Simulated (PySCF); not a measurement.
**Bh⁷⁷⁺, Bh⁷⁸⁺: ionisation energy in even-tempered 17s14p7d4f4g**

Wanted: the ionisation energy of bohrium, up a ladder of methods.

Method: unrestricted determinants in a Gaussian basis, no spin-orbit coupling in the energies. Code: PySCF 2.14.0.

## Step 1: The atom as given

| Property | Result |
| --- | --- |
| Element | bohrium (Z = 107) |
| Basis | an even-tempered Gaussian basis (17 s from 15 bohr⁻², ratio 2.5; 14 p from 20 bohr⁻², ratio 2.5; 7 d from 36 bohr⁻², ratio 2.5; 4 f from 87 bohr⁻², ratio 2.7; 4 g from 130 bohr⁻², ratio 2.7) |
| Hamiltonian | the spin-free X2C one-electron Hamiltonian (Gaussian nucleus) |
| State 1 | Bh⁷⁷⁺: [Ar] 3d10 4s2, closed-shell 1S |
| State 2 | Bh⁷⁸⁺: [Ar] 3d10 4s1, 2S determinant |
| Methods | UHF, LDA, PBE, PBE0, r2SCAN, BLYP, MN15, MP2 |
| Core shells frozen in the correlated runs | outer shells: [Ne] (for Bh⁷⁷⁺) |

Outer shells as boxes (Hund's rule):

Bh77+ [Ar] 3d10 4s2
```
[Ar] core
3d [↑↓][↑↓][↑↓][↑↓][↑↓]
4s [↑↓]
```

Bh78+ [Ar] 3d10 4s1
```
[Ar] core
3d [↑↓][↑↓][↑↓][↑↓][↑↓]
4s [↑ ]
```

The runs were made by one driver on top of PySCF. The scripts below sum up each run's settings (the driver also hands on starting orbitals that pick excited configurations, and frozen orbitals as a list rather than a count), and the logs come from the driver's own runs. The driver starts from symmetry-adapted Hartree-Fock orbitals, holds the occupation by maximum overlap and uses a logarithmic radial grid for functionals, so a plain start would take other cycles.

The integrals over 158 functions and the set-up took 2.8 s of CPU time.

## Step 2: Bh⁷⁷⁺

UHF:

Contents of input.py:

```python
from pyscf import gto, scf, dft, mp, cc
mol = gto.M(atom="Bh 0 0 0", charge=77, spin=0, symmetry="D2h",
            basis=gto.etbs([(0, 17, 15, 2.5), (1, 14, 20, 2.5), (2, 7, 36, 2.5), (3, 4, 87, 2.7), (4, 4, 130, 2.7)]),
            nucmod="G")
mf = scf.UHF(mol).sfx2c1e()
mf.irrep_nelec = {'Ag': (6, 6), 'B1g': (1, 1), 'B2g': (1, 1), 'B3g': (1, 1), 'B1u': (2, 2), 'B2u': (2, 2), 'B3u': (2, 2)}
mf.kernel()
```

Standard output:

```text
damping factor = 0
level_shift factor = 0
DIIS = <class 'pyscf.scf.diis.CDIIS'>
diis_start_cycle = 1
diis_space = 10
diis_damp = 0
SCF conv_tol = 1e-09
SCF conv_tol_grad = None
number electrons alpha = 15  beta = 15
cycle= 1 E= -35630.0778641145  delta_E= 2.91e-11  |g|= 1.08e-06  |ddm|= 1.77e-06
converged SCF energy = -35630.0778641145  <S^2> = -3.5527137e-14  2S+1 = 1
```

It used 29 s of CPU time after the integrals (shared host).

The occupied shells:

| shell | electrons | mean orbital energy (eV) | spread (eV) | rms radius (bohr) |
| --- | --- | --- | --- | --- |
| 1s | 2 | -175684.3 | 0 | 0.0118 |
| 2s | 2 | -39543.0 | 0 | 0.0482 |
| 2p | 6 | -32274.5 | 0 | 0.0477 |
| 3s | 2 | -14305.1 | 0 | 0.122 |
| 3p | 6 | -12287.8 | 0 | 0.130 |
| 3d | 10 | -10843.8 | 0 | 0.119 |
| 4s | 2 | -7031.7 | 0 | 0.245 |

⟨S²⟩ = 0.000, ⟨L²⟩ = 0.00.

Spin-orbit constants on these orbitals (cm⁻¹; bare nucleus, screened nucleus, mean field): 3p 9466000, 9289000, 9264000; 3d 1352000, 1225000, 1205000.

The p, d and f levels are scalar averages; spin-orbit coupling splits them strongly at this Z.

LDA:

Changes to input.py:

```diff
@@ -4,3 +4,3 @@
             nucmod="G")
-mf = scf.UHF(mol).sfx2c1e()
+mf = dft.UKS(mol, xc="LDA,VWN").sfx2c1e()
 mf.irrep_nelec = {'Ag': (6, 6), 'B1g': (1, 1), 'B2g': (1, 1), 'B3g': (1, 1), 'B1u': (2, 2), 'B2u': (2, 2), 'B3u': (2, 2)}
```

Standard output:

```text
damping factor = 0
level_shift factor = 0
DIIS = <class 'pyscf.scf.diis.CDIIS'>
diis_start_cycle = 1
diis_space = 10
diis_damp = 0
SCF conv_tol = 1e-09
SCF conv_tol_grad = None
number electrons alpha = 15  beta = 15
XC functionals = LDA,VWN
    P. A. M. Dirac.,  Math. Proc. Cambridge Philos. Soc. 26, 376 (1930)
    F. Bloch.,  Z. Phys. 57, 545 (1929)
    S. H. Vosko, L. Wilk, and M. Nusair.,  Can. J. Phys. 58, 1200 (1980)
cycle= 1 E= -35614.004230618  delta_E= -0.0456  |g|= 0.136  |ddm|= 0.0634
cycle= 2 E= -35614.0042500351  delta_E= -1.94e-05  |g|= 0.0127  |ddm|= 0.00246
cycle= 3 E= -35614.0042503856  delta_E= -3.5e-07  |g|= 0.000621  |ddm|= 0.000249
cycle= 4 E= -35614.0042503866  delta_E= -9.82e-10  |g|= 3.32e-06  |ddm|= 1.21e-05
converged SCF energy = -35614.0042503866  <S^2> = -3.375078e-14  2S+1 = 1
```

CPU time 1.7 s on a shared host, the integrals not counted.

PBE:

Changes to input.py:

```diff
@@ -4,3 +4,3 @@
             nucmod="G")
-mf = dft.UKS(mol, xc="LDA,VWN").sfx2c1e()
+mf = dft.UKS(mol, xc="PBE").sfx2c1e()
 mf.irrep_nelec = {'Ag': (6, 6), 'B1g': (1, 1), 'B2g': (1, 1), 'B3g': (1, 1), 'B1u': (2, 2), 'B2u': (2, 2), 'B3u': (2, 2)}
```

Standard output:

```text
damping factor = 0
level_shift factor = 0
DIIS = <class 'pyscf.scf.diis.CDIIS'>
diis_start_cycle = 1
diis_space = 10
diis_damp = 0
SCF conv_tol = 1e-09
SCF conv_tol_grad = None
number electrons alpha = 15  beta = 15
XC functionals = PBE
    J. P. Perdew, K. Burke, and M. Ernzerhof.,  Phys. Rev. Lett. 77, 3865 (1996)
    J. P. Perdew, K. Burke, and M. Ernzerhof.,  Phys. Rev. Lett. 78, 1396 (1997)
    J. P. Perdew, K. Burke, and M. Ernzerhof.,  Phys. Rev. Lett. 77, 3865 (1996)
    J. P. Perdew, K. Burke, and M. Ernzerhof.,  Phys. Rev. Lett. 78, 1396 (1997)
cycle= 1 E= -35639.1521437617  delta_E= -0.0512  |g|= 0.0992  |ddm|= 0.0696
cycle= 2 E= -35639.1521452083  delta_E= -1.45e-06  |g|= 0.00183  |ddm|= 0.000301
cycle= 3 E= -35639.1521452113  delta_E= -2.92e-09  |g|= 9.32e-05  |ddm|= 2.55e-05
cycle= 4 E= -35639.1521452113  delta_E=    0  |g|= 7.48e-06  |ddm|= 2.29e-06
converged SCF energy = -35639.1521452113  <S^2> = -4.0856207e-14  2S+1 = 1
```

It used 2.6 s of CPU time after the integrals (shared host).

PBE0:

Changes to input.py:

```diff
@@ -4,3 +4,3 @@
             nucmod="G")
-mf = dft.UKS(mol, xc="PBE").sfx2c1e()
+mf = dft.UKS(mol, xc="PBE0").sfx2c1e()
 mf.irrep_nelec = {'Ag': (6, 6), 'B1g': (1, 1), 'B2g': (1, 1), 'B3g': (1, 1), 'B1u': (2, 2), 'B2u': (2, 2), 'B3u': (2, 2)}
```

Standard output:

```text
damping factor = 0
level_shift factor = 0
DIIS = <class 'pyscf.scf.diis.CDIIS'>
diis_start_cycle = 1
diis_space = 10
diis_damp = 0
SCF conv_tol = 1e-09
SCF conv_tol_grad = None
number electrons alpha = 15  beta = 15
XC functionals = PBE0
    C. Adamo and V. Barone.,  J. Chem. Phys. 110, 6158 (1999)
    M. Ernzerhof and G. E. Scuseria.,  J. Chem. Phys. 110, 5029 (1999)
cycle= 1 E= -35637.3050241802  delta_E= -0.0287  |g|= 0.0629  |ddm|= 0.0534
cycle= 2 E= -35637.3050249485  delta_E= -7.68e-07  |g|= 0.00105  |ddm|= 0.000625
cycle= 3 E= -35637.3050249493  delta_E= -7.57e-10  |g|= 3.81e-05  |ddm|= 1.02e-05
cycle= 4 E= -35637.3050249493  delta_E= -1.46e-11  |g|= 4.09e-06  |ddm|= 1.01e-06
converged SCF energy = -35637.3050249493  <S^2> = -3.5527137e-14  2S+1 = 1
```

It used 6.6 s of CPU time after the integrals (shared host).

r2SCAN:

Changes to input.py:

```diff
@@ -4,3 +4,3 @@
             nucmod="G")
-mf = dft.UKS(mol, xc="PBE0").sfx2c1e()
+mf = dft.UKS(mol, xc="R2SCAN").sfx2c1e()
 mf.irrep_nelec = {'Ag': (6, 6), 'B1g': (1, 1), 'B2g': (1, 1), 'B3g': (1, 1), 'B1u': (2, 2), 'B2u': (2, 2), 'B3u': (2, 2)}
```

Standard output:

```text
damping factor = 0
level_shift factor = 0
DIIS = <class 'pyscf.scf.diis.CDIIS'>
diis_start_cycle = 1
diis_space = 10
diis_damp = 0
SCF conv_tol = 1e-09
SCF conv_tol_grad = None
number electrons alpha = 15  beta = 15
XC functionals = R2SCAN
    J. W. Furness, A. D. Kaplan, J. Ning, J. P. Perdew, and J. Sun.,  J. Phys. Chem. Lett. 11, 8208-8215 (2020)
    J. W. Furness, A. D. Kaplan, J. Ning, J. P. Perdew, and J. Sun.,  J. Phys. Chem. Lett. 11, 9248-9248 (2020)
    J. W. Furness, A. D. Kaplan, J. Ning, J. P. Perdew, and J. Sun.,  J. Phys. Chem. Lett. 11, 8208-8215 (2020)
    J. W. Furness, A. D. Kaplan, J. Ning, J. P. Perdew, and J. Sun.,  J. Phys. Chem. Lett. 11, 9248-9248 (2020)
cycle= 1 E= -35636.9849827908  delta_E= -0.0251  |g|= 0.0781  |ddm|= 0.0395
cycle= 2 E= -35636.9849849377  delta_E= -2.15e-06  |g|= 0.00221  |ddm|= 0.00142
cycle= 3 E= -35636.9849849507  delta_E= -1.3e-08  |g|= 0.000247  |ddm|= 4.66e-05
cycle= 4 E= -35636.9849849508  delta_E= -1.02e-10  |g|= 4.77e-06  |ddm|= 5.44e-06
converged SCF energy = -35636.9849849508  <S^2> = -3.907985e-14  2S+1 = 1
```

CPU time 3.8 s on a shared host, the integrals not counted.

BLYP:

Changes to input.py:

```diff
@@ -4,3 +4,3 @@
             nucmod="G")
-mf = dft.UKS(mol, xc="R2SCAN").sfx2c1e()
+mf = dft.UKS(mol, xc="BLYP").sfx2c1e()
 mf.irrep_nelec = {'Ag': (6, 6), 'B1g': (1, 1), 'B2g': (1, 1), 'B3g': (1, 1), 'B1u': (2, 2), 'B2u': (2, 2), 'B3u': (2, 2)}
```

Standard output:

```text
damping factor = 0
level_shift factor = 0
DIIS = <class 'pyscf.scf.diis.CDIIS'>
diis_start_cycle = 1
diis_space = 10
diis_damp = 0
SCF conv_tol = 1e-09
SCF conv_tol_grad = None
number electrons alpha = 15  beta = 15
XC functionals = BLYP
    A. D. Becke.,  Phys. Rev. A 38, 3098 (1988)
    C. Lee, W. Yang, and R. G. Parr.,  Phys. Rev. B 37, 785 (1988)
    B. Miehlich, A. Savin, H. Stoll, and H. Preuss.,  Chem. Phys. Lett. 157, 200 (1989)
cycle= 1 E= -35641.2684492014  delta_E= -0.0544  |g|= 0.108  |ddm|= 0.0785
cycle= 2 E= -35641.2684511717  delta_E= -1.97e-06  |g|= 0.00277  |ddm|= 0.000352
cycle= 3 E= -35641.2684511756  delta_E= -3.91e-09  |g|= 0.000118  |ddm|= 1.47e-05
cycle= 4 E= -35641.2684511756  delta_E= 7.28e-12  |g|= 6.46e-06  |ddm|= 2.1e-06
converged SCF energy = -35641.2684511756  <S^2> = -3.7303494e-14  2S+1 = 1
```

CPU time 1.8 s on a shared host, the integrals not counted.

MN15:

Changes to input.py:

```diff
@@ -4,3 +4,3 @@
             nucmod="G")
-mf = dft.UKS(mol, xc="BLYP").sfx2c1e()
+mf = dft.UKS(mol, xc="MN15").sfx2c1e()
 mf.irrep_nelec = {'Ag': (6, 6), 'B1g': (1, 1), 'B2g': (1, 1), 'B3g': (1, 1), 'B1u': (2, 2), 'B2u': (2, 2), 'B3u': (2, 2)}
```

Standard output:

```text
damping factor = 0
level_shift factor = 0
DIIS = <class 'pyscf.scf.diis.CDIIS'>
diis_start_cycle = 1
diis_space = 10
diis_damp = 0
SCF conv_tol = 1e-09
SCF conv_tol_grad = None
number electrons alpha = 15  beta = 15
XC functionals = MN15
    H. S. Yu, X. He, S. L. Li, and D. G. Truhlar.,  Chem. Sci. 7, 5032-5051 (2016)
    H. S. Yu, X. He, S. L. Li, and D. G. Truhlar.,  Chem. Sci. 7, 5032-5051 (2016)
cycle= 1 E= -35666.9159452737  delta_E= -0.551  |g|= 1.65  |ddm|= 0.186
cycle= 2 E= -35666.9162545984  delta_E= -0.000309  |g|= 0.0491  |ddm|= 0.00737
cycle= 3 E= -35666.9162569501  delta_E= -2.35e-06  |g|= 0.00444  |ddm|= 0.00058
cycle= 4 E= -35666.9162569918  delta_E= -4.17e-08  |g|= 0.00017  |ddm|= 8.44e-05
cycle= 5 E= -35666.9162569918  delta_E= -5.82e-11  |g|= 1.23e-06  |ddm|= 3.57e-06
converged SCF energy = -35666.9162569918  <S^2> = -3.0198066e-14  2S+1 = 1
```

It used 7.2 s of CPU time after the integrals (shared host).

MP2 (outer shells):

Changes to input.py:

```diff
@@ -4,4 +4,5 @@
             nucmod="G")
-mf = dft.UKS(mol, xc="MN15").sfx2c1e()
+mf = scf.UHF(mol).sfx2c1e()
 mf.irrep_nelec = {'Ag': (6, 6), 'B1g': (1, 1), 'B2g': (1, 1), 'B3g': (1, 1), 'B1u': (2, 2), 'B2u': (2, 2), 'B3u': (2, 2)}
 mf.kernel()
+mp.UMP2(mf, frozen=5).kernel()
```

No log was kept for this step.

CPU time 4.5 s on a shared host, the integrals not counted.

With 20 electrons correlated, the MP2 correlation energy is -1.03247 hartree (-0.35103 same spin, -0.68144 opposite spin); the SCS form gives -0.93474. Largest pairs of shells: 3d-3d -0.4330, 3p-3d -0.2366, 3d-4s -0.1203, 3p-3p -0.0732, 3s-3d -0.0503.

Radial density 4πr²ρ of Bh⁷⁷⁺ at UHF, without picture-change correction:

| r (bohr) | density |
| --- | --- |
| 0.000217 | 21.2 |
| 0.000365 | 36.0 |
| 0.000613 | 58.9 |
| 0.00103 | 91.0 |
| 0.00174 | 131 |
| 0.00292 | 170 |
| 0.00491 | 186 |
| 0.00826 | 161 |
| 0.0139 | 136 |
| 0.0234 | 186 |
| 0.0393 | 204 |
| 0.0661 | 154 |
| 0.111 | 176 |
| 0.187 | 47.8 |
| 0.315 | 5.43 |
| 0.529 | 0.0533 |

(Continued in part 2 of 2.)
